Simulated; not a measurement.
I need energies of removing a hydrogen of CH₆B₂FN, SMILES BNB(C)F. Use the program through its Python package. Use (for the species named): MP2, 6-31G* basis, multiplicity 1.

`ch6b2fn.xyz`
```text
11

B    -1.85780    0.18150   -0.11050
N    -0.92050   -0.94320    0.31290
B     0.41360   -0.33480    0.73690
C     1.42490    0.26670   -0.33720
F     0.79490   -0.35970    2.13000
H    -2.37710    0.84000    0.72250
H    -1.72550    0.67620   -1.17650
H    -0.74620   -1.55180   -0.51840
H     2.38320   -0.29040   -0.29230
H     1.61050    1.33630   -0.10870
H     1.00000    0.17930   -1.35860
```

`ch6b2fn.py`
```python
"""Cost of removing each kind of hydrogen from CH6B2FN, fragments frozen."""

from dataclasses import dataclass

import dft as az


@dataclass
class Settings:
    basis: str = "6-31G*"
    level: str = "MP2"


opts = Settings()


def energy_of(molecule, charge=0, unpaired=0):
    calc = (
        molecule.calculation()
        .basis(gaussian=opts.basis)
        .correlation(opts.level)
        .accuracy("medium")
        .scf(lower_state_search="light")
    )
    if charge:
        calc = calc.charge(charge)
    if unpaired:
        calc = calc.spin("collinear", total=unpaired)
    report = calc.run(threads=1, pin="off").report
    if report["published_state_doubts"]:
        print("  doubts:", report["published_state_doubts"])
    return report["free_energy_ev"]

def without(molecule, index):
    rest = az.Crystal.molecule()
    for i, site in enumerate(molecule.cartesian_sites):
        if i != index:
            rest = rest.atom(site.symbol, site.position_ang)
    return rest


def main() -> None:
    mol = az.Crystal.molecule_from_extxyz("ch6b2fn.xyz")

    whole = energy_of(mol, 0)
    hydrogen = energy_of(az.Crystal.molecule().atom("H", (0, 0, 0)), 0, 1)
    print(f"E(molecule) = {whole:.5f} eV, E(H) = {hydrogen:.5f} eV")
    for index in [6, 7, 10]:
        radical = energy_of(without(mol, index), 0, 1)
        print(f"H{index}: homolysis {(radical + hydrogen - whole):.3f} eV")
        anion = energy_of(without(mol, index), -1)
        print(f"H{index}: loss of a proton {(anion - whole):.3f} eV")


if __name__ == "__main__":
    main()
```

```console
$ python ch6b2fn.py
E(molecule) = -6675.01468 eV, E(H) = -13.55761 eV
H6: homolysis 3.970 eV
H6: loss of a proton 19.136 eV
H7: homolysis 3.735 eV
H7: loss of a proton 16.351 eV
H10: homolysis 4.740 eV
H10: loss of a proton 18.727 eV
```

Notes:
- These settings explore the input space; basis and method may be short of convergence.
- The geometry is a force-field or estimated start, not a minimum of this method, and the basis set is short of its limit. All parts are taken at fixed geometry, without zero-point energy.
- Anions want diffuse functions, which this basis lacks.
- It ran for 9.3 s on 1 thread of Arm Neoverse V2, with other jobs on the host, peak memory 0.22 GiB.
